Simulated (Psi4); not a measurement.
**C2H6Ga (SMILES C[Ga]C): a chain of runs**

Aim: a series of 8 runs (UB3LYP-D3(BJ)/def2-SVP) of C2H6Ga. 

Program for the calculation: Psi4 1.11.

## 1. The molecule

C2H6Ga has 9 atoms, charge 0, and is taken as a doublet. As SMILES, `C[Ga]C`. The shape is that of a PBE0-D4/def2-TZVP optimisation.

Bond lengths: C1–Ga2 1.998 Å, Ga2–C3 1.998 Å, C1–H4 1.095 Å, C1–H5 1.095 Å, C1–H6 1.089 Å, C3–H7 1.089 Å, C3–H8 1.095 Å, C3–H9 1.095 Å. Some angles: C1–Ga2–C3 118.1°, Ga2–C1–H4 108.6°, Ga2–C1–H5 108.9°, Ga2–C1–H6 113.3°, Ga2–C3–H7 113.3°, Ga2–C3–H8 108.8°, Ga2–C3–H9 108.7°, H4–C1–H5 107.9°, H4–C1–H6 109.0°, H5–C1–H6 109.1°.

## 2. The energy at UB3LYP-D3(BJ)/def2-SVP (density fitting) (run 1)

The input, job.in:

```
memory 1600 mb

molecule mol {
  0 2
  C     -1.246620     1.163020     0.175280
  Ga     0.456630     0.385560     0.873010
  C      1.273950    -1.139610    -0.126050
  H     -2.014290     0.382510     0.177460
  H     -1.092470     1.479700    -0.861100
  H     -1.602690     2.011340     0.758180
  H      2.201980    -1.496820     0.318200
  H      1.469380    -0.822030    -1.155250
  H      0.554120    -1.963680    -0.159730
  symmetry c1
}

set basis def2-SVP
set reference uks

energy_value, wavefunction = energy('b3lyp-d3bj2b', return_wfn=True)
```

Command:

```bash
$ psi4 -n 1 job.in job.out
```

job.out:

```text
[...]
  Running in c1 symmetry.
[...]
  Nuclear repulsion =  167.444230096275078
[...]
  Multiplicity = 2
[...]
  Nalpha       = 25
  Nbeta        = 24
[...]
    Number of basis functions: 90
[...]
   @DF-UKS iter   1: -2002.57799824674134   -2.07117e+00   2.80538e-02 DIIS/ADIIS
[...]
   @DF-UKS iter  10: -2004.39399772667298   -8.15180e-09   5.39253e-07 DIIS
[...]
   @S^2 Observed:                7.516124741E-01
[...]
    Orbital Energies [Eh]
    ---------------------
    Alpha Occupied:
       1A   -372.503964     2A    -45.888072     3A    -40.654109
       4A    -40.651980     5A    -40.650408     6A    -10.167156
       7A    -10.167110     8A     -5.476770     9A     -3.767130
      10A     -3.760113    11A     -3.755322    12A     -0.819515
      13A     -0.816341    14A     -0.813342    15A     -0.812888
      16A     -0.809135    17A     -0.676597    18A     -0.663038
      19A     -0.402629    20A     -0.399199    21A     -0.390978
      22A     -0.390089    23A     -0.389992    24A     -0.276011
      25A     -0.170169
    Alpha Virtual:
[...]
  @DF-UKS Final Energy: -2004.39399772667298
   => Energetics <=
    Nuclear Repulsion Energy =            167.4442300962750778
    One-Electron Energy =               -3123.2990886090619824
    Two-Electron Energy =                1022.4587681610631762
    DFT Exchange-Correlation Energy =     -70.9885375885019130
    Empirical Dispersion Energy =          -0.0093697864475506
    VV10 Nonlocal Energy =                  0.0000000000000000
    Total Energy =                      -2004.3939977266729784
[...]
 Multipole Moments:
 ------------------------------------------------------------------------------------
     Multipole            Electronic (a.u.)      Nuclear  (a.u.)        Total (a.u.)
 ------------------------------------------------------------------------------------
 L = 1.  Multiply by 2.5417464519 to convert [e a0] to [Debye]
 Dipole X            :          3.0396344           -3.1510361           -0.1114017
 Dipole Y            :          2.5668148           -2.6608883           -0.0940736
 Dipole Z            :          5.8092062           -6.0217799           -0.2125737
 Magnitude           :                                                    0.2577746
[...]
```

Wall time 8.1 s (1 thread of Intel Xeon 6975P-C (Granite Rapids), shared host); peak memory 0.65 GiB.

## 3. The distorted shape: a single-point energy at UB3LYP-D3(BJ)/def2-SVP (density fitting) (run 2)

The input, c2h6ga.dat:

```
memory 1.6 GB

molecule mol {
  0 2
  C
  Ga 1 1.6984
  C 2 1.998068 1 118.1059
  H 1 1.094768 2 108.64129 3 60.86243
  H 1 1.094592 4 107.87259 2 117.84735
  H 1 1.08913 5 109.11293 4 -118.23839
  H 3 1.089127 2 113.26288 1 179.59203
  H 3 1.09467 7 109.05828 2 121.26341
  H 3 1.094706 7 109.02307 8 117.54964
  units angstrom
  symmetry c1
}

set basis def2-SVP
set reference uks

set reference uhf
set stability_analysis follow
set max_attempts 5
energy('scf')
set reference uks
set stability_analysis none
set guess read
set guess_mix false

e, wfn = energy('b3lyp-d3bj', return_wfn=True)
```

Command:

```bash
$ psi4 -i c2h6ga.dat -o c2h6ga.out -n 1
```

c2h6ga.out:

```text
[...]
  Running in c1 symmetry.
[...]
  Nuclear repulsion =  179.225399008126743
[...]
  Multiplicity = 2
[...]
  Nalpha       = 25
  Nbeta        = 24
[...]
    Number of basis functions: 90
[...]
   @DF-UHF iter   1: -2000.64094040678515   -2.82838e+00   2.51123e-02 DIIS/ADIIS
[...]
   @DF-UKS iter   7: -2004.35702545849267   -4.31482e-08   4.45104e-07 DIIS
[...]
   @S^2 Observed:                7.511356076E-01
[...]
    Orbital Energies [Eh]
    ---------------------
    Alpha Occupied:
       1A   -372.497665     2A    -45.884555     3A    -40.650511
       4A    -40.648180     5A    -40.646384     6A    -10.164550
       7A    -10.158339     8A     -5.474520     9A     -3.764503
      10A     -3.757971    11A     -3.753866    12A     -0.829820
      13A     -0.815149    14A     -0.814552    15A     -0.811771
      16A     -0.809756    17A     -0.694516    18A     -0.658946
      19A     -0.418282    20A     -0.418162    21A     -0.403214
      22A     -0.385929    23A     -0.384708    24A     -0.277012
      25A     -0.159414
    Alpha Virtual:
[...]
  @DF-UKS Final Energy: -2004.35702545849267
   => Energetics <=
    Nuclear Repulsion Energy =            179.2253990081267432
    One-Electron Energy =               -3146.7081195462328651
    Two-Electron Energy =                1034.1884323154356480
    DFT Exchange-Correlation Energy =     -71.0531126056296358
    Empirical Dispersion Energy =          -0.0096246301926029
    VV10 Nonlocal Energy =                  0.0000000000000000
    Total Energy =                      -2004.3570254584926715
[...]
 Multipole Moments:
 ------------------------------------------------------------------------------------
     Multipole            Electronic (a.u.)      Nuclear  (a.u.)        Total (a.u.)
 ------------------------------------------------------------------------------------
 L = 1.  Multiply by 2.5417464519 to convert [e a0] to [Debye]
 Dipole X            :          0.0081355           -0.0083504           -0.0002149
 Dipole Y            :          6.0856367           -6.2595675           -0.1739308
 Dipole Z            :          2.3817873           -2.8688913           -0.4871041
 Magnitude           :                                                    0.5172256
[...]
```

It took 8.1 s on 1 thread of Intel Xeon 6975P-C (Granite Rapids), shared host; peak memory 0.66 GiB.

Runs 3 to 4 aren't shown in full; the table further down has their settings and results.

## 4. The distorted shape: the energy at UB3LYP-D3(BJ)/def2-SVP (density fitting) (run 5)

The input, calc.dat:

```
memory 1600 mb

molecule {
  0 2
  C     -2.098225     1.551741    -0.173577
  Ga     0.456630     0.385560     0.873010
  C      1.273950    -1.139610    -0.126050
  H     -2.865895     0.771231    -0.171397
  H     -1.944075     1.868421    -1.209957
  H     -2.454295     2.400061     0.409323
  H      2.201980    -1.496820     0.318200
  H      1.469380    -0.822030    -1.155250
  H      0.554120    -1.963680    -0.159730
  symmetry c1
}

set basis def2-SVP
set reference uks

set reference uhf
set stability_analysis follow
set max_attempts 5
energy('scf')
set reference uks
set stability_analysis none
set guess read
set guess_mix false

result, w = energy('b3lyp-d3bj', return_wfn=True)
```

Command:

```bash
$ psi4 -n 1 calc.dat calc.out
```

calc.out:

```text
[...]
  Running in c1 symmetry.
[...]
  Nuclear repulsion =  143.708764152818389
[...]
  Multiplicity = 2
[...]
  Nalpha       = 25
  Nbeta        = 24
[...]
    Number of basis functions: 90
[...]
   @DF-UHF iter   1: -2000.69282808946832   -4.03258e+00   2.43264e-02 ADIIS/DIIS
[...]
   @DF-UKS iter   9: -2004.34313821323326   -6.16258e-08   4.08085e-07 DIIS
[...]
   @S^2 Observed:                7.822576530E-01
[...]
    Orbital Energies [Eh]
    ---------------------
    Alpha Occupied:
       1A   -372.513525     2A    -45.897683     3A    -40.662824
       4A    -40.662295     5A    -40.659762     6A    -10.187799
       7A    -10.163067     8A     -5.485939     9A     -3.773947
      10A     -3.771803    11A     -3.763359    12A     -0.825787
      13A     -0.825520    14A     -0.820350    15A     -0.819005
      16A     -0.817191    17A     -0.671967    18A     -0.661473
      19A     -0.398332    20A     -0.396188    21A     -0.386945
      22A     -0.385167    23A     -0.379062    24A     -0.253662
      25A     -0.192017
    Alpha Virtual:
[...]
  @DF-UKS Final Energy: -2004.34313821323326
   => Energetics <=
    Nuclear Repulsion Energy =            143.7087641528183894
    One-Electron Energy =               -3075.6224279119624043
    Two-Electron Energy =                 998.5025471315746017
    DFT Exchange-Correlation Energy =     -70.9224942994433718
    Empirical Dispersion Energy =          -0.0095272862204479
    VV10 Nonlocal Energy =                  0.0000000000000000
    Total Energy =                      -2004.3431382132332601
[...]
 Multipole Moments:
 ------------------------------------------------------------------------------------
     Multipole            Electronic (a.u.)      Nuclear  (a.u.)        Total (a.u.)
 ------------------------------------------------------------------------------------
 L = 1.  Multiply by 2.5417464519 to convert [e a0] to [Debye]
 Dipole X            :          5.9164363           -5.6648826            0.2515536
 Dipole Y            :          1.2280286           -1.5134257           -0.2853971
 Dipole Z            :          6.9594671           -7.0515683           -0.0921012
 Magnitude           :                                                    0.3914248
[...]
```

It took 9 s on 1 thread of Intel Xeon 6975P-C (Granite Rapids), shared host; peak memory 0.6 GiB.

Runs 6 to 7 aren't shown in full; the table further down has their settings and results.

## 5. The distorted shape: a single-point energy at UB3LYP-D3(BJ)/def2-SVP (density fitting) (run 8)

The input, c2h6ga.dat:

```
memory 1600 mb

molecule {
  0 2
  C     -4.653081     2.717922    -1.220164
  Ga     0.456630     0.385560     0.873010
  C      1.273950    -1.139610    -0.126050
  H     -5.420751     1.937412    -1.217984
  H     -4.498931     3.034602    -2.256544
  H     -5.009151     3.566242    -0.637264
  H      2.201980    -1.496820     0.318200
  H      1.469380    -0.822030    -1.155250
  H      0.554120    -1.963680    -0.159730
  units angstrom
  symmetry c1
}

set basis def2-SVP
set reference uks

set reference uhf
set stability_analysis follow
set max_attempts 5
energy("scf")
set reference uks
set stability_analysis none
set guess read
set guess_mix false

energy_value = energy("b3lyp-d3(bj)")
print_variables()
```

Command:

```bash
$ psi4 -i c2h6ga.dat -o c2h6ga.out -n 1
```

c2h6ga.out:

```text
[...]
  Running in c1 symmetry.
[...]
  Nuclear repulsion =  117.360690430813250
[...]
  Multiplicity = 2
[...]
  Nalpha       = 25
  Nbeta        = 24
[...]
    Number of basis functions: 90
[...]
   @DF-UHF iter   1: -2000.81033872872308   -4.21093e+00   2.40016e-02 ADIIS/DIIS
[...]
   @DF-UKS iter   8: -2004.32515836756193   -1.45499e-08   2.13849e-07 DIIS
[...]
   @S^2 Observed:                7.523867735E-01
[...]
    Orbital Energies [Eh]
    ---------------------
    Alpha Occupied:
       1A   -372.502448     2A    -45.887449     3A    -40.652387
       4A    -40.652373     5A    -40.649114     6A    -10.206494
       7A    -10.147226     8A     -5.475255     9A     -3.762697
      10A     -3.762667    11A     -3.751555    12A     -0.815863
      13A     -0.815859    14A     -0.808717    15A     -0.807027
      16A     -0.807022    17A     -0.683360    18A     -0.660513
      19A     -0.405928    20A     -0.402734    21A     -0.388811
      22A     -0.385943    23A     -0.366218    24A     -0.266128
      25A     -0.196081
    Alpha Virtual:
[...]
  @DF-UKS Final Energy: -2004.32515836756193
   => Energetics <=
    Nuclear Repulsion Energy =            117.3606904308132499
    One-Electron Energy =               -3023.1427805285470640
    Two-Electron Energy =                 972.3960680441024351
    DFT Exchange-Correlation Energy =     -70.9326596402513871
    Empirical Dispersion Energy =          -0.0064766736789930
    VV10 Nonlocal Energy =                  0.0000000000000000
    Total Energy =                      -2004.3251583675619258
[...]
 Multipole Moments:
 ------------------------------------------------------------------------------------
     Multipole            Electronic (a.u.)      Nuclear  (a.u.)        Total (a.u.)
 ------------------------------------------------------------------------------------
 L = 1.  Multiply by 2.5417464519 to convert [e a0] to [Debye]
 Dipole X            :         13.1021330          -13.2065431           -0.1044101
 Dipole Y            :         -2.0531004            1.9290153           -0.1240850
 Dipole Z            :          9.9014211          -10.1409807           -0.2395596
 Magnitude           :                                                    0.2892877
[...]
```

Run time: 7.8 s. Hardware: 1 thread of Intel Xeon 6975P-C (Granite Rapids), shared host; peak memory 0.55 GiB.

## 6. Overview of the runs

```tsv
run	start	partner	energy (Eh)	dipole moment (D)	HOMO energy (eV)	LUMO energy (eV)	wall time
1	–	base	-2004.393998	0.66	-4.63	-2.21	8.1 s
2	stable UHF solution	C1–Ga2 1.70 Å	-2004.357025	1.31	-4.34	-1.89	8.1 s
3	stable UHF solution	C1–Ga2 2.30 Å	-2004.383174	0.76	-4.84	-2.50	8.4 s
4	stable UHF solution	C1–Ga2 2.60 Å	-2004.363811	1.08	-5.02	-2.71	8.7 s
5	stable UHF solution	C1–Ga2 3.00 Å	-2004.343138	0.99	-5.23	-2.76	9 s
6	stable UHF solution	C1–Ga2 3.60 Å	-2004.330620	0.64	-5.29	-2.63	8.7 s
7	stable UHF solution	C1–Ga2 4.40 Å	-2004.326547	0.72	-5.29	-2.47	8.4 s
8	stable UHF solution	C1–Ga2 5.99 Å	-2004.325158	0.74	-5.34	-2.32	7.8 s
```

## 7. Summary of results

```
                                                          quantity           value
                              distorted shape, run 8: total energy  -2004.32516 Eh
                             distorted shape, run 8: dipole moment          0.74 D
        distorted shape, run 8: HOMO energy (highest over α and β)        -5.34 eV
         distorted shape, run 8: LUMO energy (lowest over α and β)        -2.32 eV
                         distorted shape, run 8: dispersion energy   -17.00 kJ/mol
                                      distorted shape, run 8: ⟨S²⟩           0.752
energy change with the C1–Ga2 bond stretched from 1.998 to 2.298 Å        0.295 eV
energy change with the C1–Ga2 bond stretched from 1.998 to 2.997 Å        1.384 eV
energy change with the C1–Ga2 bond stretched from 1.998 to 3.596 Å        1.725 eV
energy change with the C1–Ga2 bond shortened from 1.998 to 1.698 Å        1.006 eV
energy change with the C1–Ga2 bond stretched from 1.998 to 2.597 Å        0.821 eV
energy change with the C1–Ga2 bond stretched from 1.998 to 4.396 Å        1.835 eV
energy change with the C1–Ga2 bond stretched from 1.998 to 5.994 Å        1.873 eV
```

In words: With the C1–Ga2 bond stretched from 1.998 to 2.298 Å the energy rises by 0.29 eV (6.8 kcal/mol). The first shape isn't relaxed at this level, so the change isn't measured from a minimum. With the C1–Ga2 bond stretched from 1.998 to 2.997 Å the energy rises by 1.38 eV (32 kcal/mol). With the C1–Ga2 bond stretched from 1.998 to 3.596 Å the energy rises by 1.72 eV (40 kcal/mol). With the C1–Ga2 bond shortened from 1.998 to 1.698 Å the energy rises by 1.01 eV (97 kJ/mol). With the C1–Ga2 bond stretched from 1.998 to 2.597 Å the energy rises by 0.82 eV (18.9 kcal/mol). With the C1–Ga2 bond stretched from 1.998 to 4.396 Å the energy rises by 1.84 eV (42 kcal/mol). The lowest energy is that of run 1; the highest lies 1.873 eV above it. All runs together took 67 s, the longest 9 s.
